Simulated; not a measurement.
This script drives the program, Python API.

`run_scan.py`:
```python
'''Stretching a bond of H5O2PSi, the rest held rigid.'''

import dft as az
from ase import Atoms
import numpy as np

atoms = Atoms(['O', 'Si', 'O', 'P', 'H', 'H', 'H', 'H', 'H'], positions=[
    [-1.5737, -0.7394, -0.3691],
    [-0.4022, 0.2307, 0.2681],
    [-0.664, 1.7741, -0.2437],
    [1.5194, -0.449, -0.5455],
    [-1.4397, -1.692, -0.2496],
    [-0.4095, 0.1437, 1.7402],
    [-1.089, 1.8405, -1.1123],
    [2.3437, 0.4361, 0.1867],
    [1.715, -1.5447, 0.3253],
])
mol = az.Crystal.molecule_from_ase(atoms)

symbols = [site.symbol for site in mol.cartesian_sites]
start = np.array([site.position_ang for site in mol.cartesian_sites])
axis = (start[8] - start[3]) / np.linalg.norm(start[8] - start[3])
moving = [8]
lengths, energies = [1.244, 1.3, 1.357, 1.413, 1.47, 1.526, 1.583, 1.668], []
for length in lengths:
    xyz = start.copy()
    xyz[moving] += (length - np.linalg.norm(start[8] - start[3])) * axis
    point = az.Crystal.molecule()
    for symbol, place in zip(symbols, xyz):
        point = point.atom(symbol, place.tolist())
    model = point.calculation().basis(gaussian='def2-SVP').functional('cam_b3lyp')
    summary = model.run(threads=1, pin='off').report
    energies.append(summary['free_energy_ev'])
    print(f'r = {length:6.3f} A  E = {energies[-1]:.5f} eV  <S^2> = {abs(summary["mean_field"]["state"]["spin_squared"]):.3f}')

# quartic fit about the minimum
fit = np.polynomial.Polynomial.fit(lengths, np.array(energies) - min(energies), 4).convert()
roots = [r.real for r in fit.deriv().roots() if abs(r.imag) < 1e-9 and fit.deriv(2)(r.real) > 0]
r_e = min(roots, key=lambda r: abs(r - lengths[int(np.argmin(energies))]))
print(f'minimum of the fit at {r_e:.4f} A, force constant {fit.deriv(2)(r_e):.2f} eV/A^2')
```

It is started by `python run_scan.py`. How long does it take on 1 thread of Arm Neoverse V1 (shared host), and how much memory does it need?

It took about 24 s, with a peak of 0.26 GiB, for 8 runs of the engine.

```console
$ python run_scan.py
r =  1.244 A  E = -21333.91650 eV  <S^2> = 0.000
r =  1.300 A  E = -21334.18187 eV  <S^2> = 0.000
r =  1.357 A  E = -21334.32998 eV  <S^2> = 0.000
r =  1.413 A  E = -21334.38300 eV  <S^2> = 0.000
r =  1.470 A  E = -21334.36494 eV  <S^2> = 0.000
r =  1.526 A  E = -21334.29338 eV  <S^2> = 0.000
r =  1.583 A  E = -21334.17930 eV  <S^2> = 0.000
r =  1.668 A  E = -21333.95439 eV  <S^2> = 0.000
minimum of the fit at 1.4249 A, force constant 21.14 eV/A^2
```

Reading the output:
- Total energies depend on the basis set; only differences at equal settings carry meaning.
- The rest of the molecule is held rigid at a force-field or estimated start geometry, and the basis set is modest; single-reference methods fail as a bond breaks.
- The orbitals are restricted, so S² is zero by construction.
